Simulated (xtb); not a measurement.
# C3H7AlCl− (SMILES C=C[CH]([AlH3-])Cl) at GFN0-xTB

Aim: the vertical singlet–triplet gap of C3H7AlCl− at GFN0-xTB, from 2 runs. 

Program for the calculation: xtb 6.7.1.

3 further runs of the same task are left out: 3 set aside as unsound or not needed.

## 1. The structure to begin with

C3H7AlCl−: 12 atoms, total charge -1, spin state singlet. As SMILES, `C=C[CH]([AlH3-])Cl`. The shape comes from GFN2-xTB, which is rough for such elements, and wasn't checked as a minimum. This is one conformer, not always the lowest.

Bond lengths: C1–C2 1.332 Å, C2–C3 1.450 Å, C3–Al4 2.116 Å, C3–Cl5 1.796 Å, C1–H6 1.079 Å, C1–H7 1.078 Å, C2–H8 1.085 Å, C3–H9 1.096 Å, Al4–H10 1.601 Å, Al4–H11 1.600 Å, Al4–H12 1.603 Å. Some angles: C1–C2–C3 125.1°, C2–C3–Al4 123.9°, C2–C3–Cl5 111.4°, Al4–C3–Cl5 83.6°, C1–C2–H8 119.1°, C3–C2–H8 115.7°, C2–C1–H6 121.4°, C2–C1–H7 122.2°, C2–C3–H9 111.4°, Al4–C3–H9 115.7°.

## 2. Energy and forces at GFN0-xTB

coord reads:

```
$coord angs
    -1.6335100    -0.2917900     1.5285800  C
    -1.1121300    -0.3774300     0.3053400  C
    -0.1375600     0.5411300    -0.2507900  C
     1.8171100    -0.0206700    -0.8337500  Al
    -0.3833800     0.7662400    -2.0154700  Cl
    -1.3968300     0.5322800     2.1840000  H
    -2.2545400    -1.0690300     1.9441600  H
    -1.3591000    -1.2329900    -0.3137500  H
    -0.2344000     1.5407700     0.1872400  H
     2.4815600    -0.3763800     0.5791900  H
     1.7357900    -1.2874600    -1.8075000  H
     2.4769900     1.2753300    -1.5072400  H
$end
```

Started as:

```
$ xtb coord --grad --chrg -1 --gfn 0 -P 1 > coord.out 2> xtb.err
```

The program printed:

```text
* xtb version 6.7.1
[...]
          :  # basis functions                  46          :
[...]
          :  # electrons                        30          :
[...]
 Zeroth order Hamiltonian       ...        0 min,  0.000 sec (  9.875%)
[...]
         ::                     SUMMARY                     ::
         :::::::::::::::::::::::::::::::::::::::::::::::::::::
         :: total energy             -17.390661579516 Eh    ::
         :: gradient norm              0.032676487408 Eh/a0 ::
         :: HOMO-LUMO gap              3.752174727899 eV    ::
         ::.................................................::
         :: H0 energy                -16.384602298284 Eh    ::
         :: repulsion energy           0.166019091480 Eh    ::
         :: electrostat energy        -1.167997506139 Eh    ::
         :: -> Gsolv                   0.000000000000 Eh    ::
         ::    -> Gsasa                0.000000000000 Eh    ::
         ::    -> Gshift               0.000000000000 Eh    ::
         :: dispersion energy         -0.004080866572 Eh    ::
         :: short-range corr.          0.000000000000 Eh    ::
         :: add. restraining           0.000000000000 Eh    ::
         :: total charge              -1.000000000000 e     ::
         :::::::::::::::::::::::::::::::::::::::::::::::::::::
[...]
        15        2.0000           -0.3898688             -10.6089 (HOMO)
        16                         -0.2519789              -6.8567 (LUMO)
[...]
     #   Z          covCN         q      C6AA      α(0)
     1   6 C        2.838    -0.434    43.251    10.743
     2   6 C        2.929    -0.083    31.701     9.204
     3   6 C        3.603    -0.119    26.031     7.451
     4  13 Al       4.010     0.243   141.522    23.166
     5  17 Cl       1.530    -0.322   107.435    15.845
     6   1 H        0.926     0.069     2.095     2.263
     7   1 H        0.926     0.049     2.334     2.389
     8   1 H        0.925     0.028     2.609     2.526
     9   1 H        0.924     0.021     2.724     2.581
    10   1 H        0.866    -0.158     8.161     4.474
    11   1 H        0.866    -0.143     7.359     4.249
    12   1 H        0.865    -0.150     7.759     4.362
[...]
     #   Z sym  total        # sym  WBO       # sym  WBO       # sym  WBO
 ---------------------------------------------------------------------------
     1   6 C    3.957 --     2 C    1.851     7 H    0.980     6 H    0.977
     2   6 C    3.982 --     1 C    1.851     3 C    1.139     8 H    0.964
     3   6 C    3.706 --     2 C    1.139     5 Cl   0.969     9 H    0.951
                             4 Al   0.543
     4  13 Al   3.384 --    12 H    0.884    11 H    0.883    10 H    0.873
                             3 C    0.543     5 Cl   0.140
     5  17 Cl   1.207 --     3 C    0.969     4 Al   0.140
     6   1 H    0.985 --     1 C    0.977
     7   1 H    0.988 --     1 C    0.980
     8   1 H    0.987 --     2 C    0.964
     9   1 H    0.996 --     3 C    0.951
    10   1 H    0.882 --     4 Al   0.873
    11   1 H    0.885 --     4 Al   0.883
[...]
          | TOTAL ENERGY              -17.390661579516 Eh   |
          | GRADIENT NORM               0.032676487408 Eh/α |
          | HOMO-LUMO GAP               3.752174727899 eV   |
           -------------------------------------------------
[...]
```

Standard error:

```text
normal termination of xtb
```

Wall time 0.025 s (1 thread of Intel Xeon 6975P-C (Granite Rapids), shared host).

## 3. The triplet

mol.coord reads:

```
$coord
     -3.086886521837     -0.551403185905      2.888597559580  c
     -2.101621114980     -0.713239331218      0.577008974893  c
     -0.259950725704      1.022587497819     -0.473924414795  c
      3.433840238319     -0.039060638996     -1.575559156407  al
     -0.724483201659      1.447983745733     -3.808686312400  cl
     -2.639626142661      1.005863421616      4.127161856183  h
     -4.260463137014     -2.020173919009      3.673929942452  h
     -2.568326775979     -2.330013414402     -0.592901571601  h
     -0.442951803612      2.911633321040      0.353832319575  h
      4.689468761826     -0.711255118787      1.094510474122  h
      3.280167709864     -2.432946796411     -3.415679970261  h
      4.680832713437      2.410024418519     -2.848270804081  h
$end
```

Started as:

```
$ xtb --gfn 0 --grad --chrg -1 --uhf 2 --json -- mol.coord > mol.out
```

The program printed (excerpt; [...] marks lines left out):

```text
* xtb version 6.7.1
[...]
          :  # basis functions                  46          :
[...]
          :  # electrons                        30          :
[...]
 Zeroth order Hamiltonian       ...        0 min,  0.000 sec (  9.936%)
[...]
         ::                     SUMMARY                     ::
         :::::::::::::::::::::::::::::::::::::::::::::::::::::
         :: total energy             -17.252771695523 Eh    ::
         :: gradient norm              0.171460313707 Eh/a0 ::
         :: HOMO-LUMO gap              1.039637786926 eV    ::
         ::.................................................::
         :: H0 energy                -16.246712414287 Eh    ::
         :: repulsion energy           0.166019091475 Eh    ::
         :: electrostat energy        -1.167997506140 Eh    ::
         :: -> Gsolv                   0.000000000000 Eh    ::
         ::    -> Gsasa                0.000000000000 Eh    ::
         ::    -> Gshift               0.000000000000 Eh    ::
         :: dispersion energy         -0.004080866572 Eh    ::
         :: short-range corr.          0.000000000000 Eh    ::
         :: add. restraining           0.000000000000 Eh    ::
         :: total charge              -1.000000000000 e     ::
         :::::::::::::::::::::::::::::::::::::::::::::::::::::
[...]
        16        1.0000           -0.2519789              -6.8567 (HOMO)
        17                         -0.2137729              -5.8171 (LUMO)
[...]
          | TOTAL ENERGY              -17.252771695523 Eh   |
          | GRADIENT NORM               0.171460313707 Eh/α |
          | HOMO-LUMO GAP               1.039637786926 eV   |
           -------------------------------------------------
[...]
```

Standard error:

```text
normal termination of xtb
```

Run time: 0.025 s. Hardware: 1 thread of Intel Xeon 6975P-C (Granite Rapids), shared host.

## 4. Results

At GFN0-xTB:

| quantity | value |
| --- | --- |
| singlet: total energy | -17.39066 Eh |
| singlet: HOMO energy | -10.61 eV |
| singlet: LUMO energy | -6.86 eV |
| singlet: HOMO–LUMO gap | 3.75 eV |
| singlet: dispersion energy | -10.71 kJ/mol |
| singlet: largest force on an atom | 0.743 eV/Å |
| singlet: mean polarisability (D4 model) | 89.3 bohr³ |
| triplet: total energy | -17.25277 Eh |
| triplet: HOMO energy (partly filled) | -6.86 eV |
| triplet: LUMO energy | -5.82 eV |
| triplet: dispersion energy | -10.71 kJ/mol |
| triplet: largest force on an atom | 6.149 eV/Å |
| triplet: mean polarisability (D4 model) | 89.3 bohr³ |
| vertical energy of the triplet above the singlet | 3.752 eV |

What this shows: The method runs without spin polarisation, so open shells lack the exchange term that lowers high spin: such gaps come out too high and can have the wrong sign. The largest force (singlet) is 0.74 eV/Å: the shape isn't a stationary point for this species at this level. At this shape the triplet lies 3.75 eV (87 kcal/mol) above the singlet. For an anion a state so high probably lies above electron detachment.
